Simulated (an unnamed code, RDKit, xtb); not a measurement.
# C4H9BS: ranking a sample of isomers

A sample of isomers of C4H9BS is drawn. Aim: find which of them has the lowest free energy at 298.15 K, then its properties. The sample is small against all isomers, and the most stable one of this formula need not be in it.

The funnel: GFN2-xTB relaxations, single points with a density functional, relaxations at PBE0-D3(BJ)/def2-SVP, harmonic vibrations (at GFN2-xTB), and a last energy at a higher level. All values are calculated.

1 further run of the same task is left out (set aside as unsound or not needed).

### Step 1. Possible bonding patterns

Isomers were taken from a list of plausible structures; this is a sample, not all of them. That gives 10 candidates.

```csv
label,SMILES,spin
c008,B[C@@H]1CCCS1,singlet
c012,[BH3-][S@+](C)CC#C,singlet
c029,BC(=C)SCC,singlet
c055,C#C[BH2-][S+](C)C,singlet
c222,B1CCSCC1,singlet
c297,B/C(C)=C\SC,singlet
c594,C=CCBSC,singlet
c607,BSCCC=C,singlet
c642,BCSC(=C)C,singlet
c814,C[C@@H]1BSCC1,singlet
```

Candidates are built by distance geometry, with a force field where one applies, in up to four conformers (letters a to d).

**Question.** With final energies at CCSD(T)/def2-SVP + MP2/def2-TZVPP - MP2/def2-SVP, which structure will this search put lowest in free energy, and by what margin?

| quantity | value |
| --- | --- |
| lowest structure found | C[C@@H]1BSCC1, singlet |
| next finalist | [BH2-]1[C@@H]2CCC[S@+]12, singlet, 22.3 kcal/mol higher in G |
| share at equilibrium, among the finalists | 100.0 % |

The lowest structure found is `C[C@@H]1BSCC1`. The margin of 22.3 kcal/mol over the next finalist is beyond the usual error of the last level; it says nothing of structures that weren't ranked. GFN2-xTB, HF/STO-3G, r2SCAN-D4/def2-SVP, PBE0-D3(BJ)/def2-SVP, HF/def2-SVP and MP2/def2-SVP already put its bonding pattern lowest among the structures in one piece. 2 minima inside the window were never screened. Lowest found is not proven lowest: the search is finite, and each finalist counts with one conformer. Only 10 drawn patterns were tried, so whole families of isomers are missing, and the result ranks this sample alone.
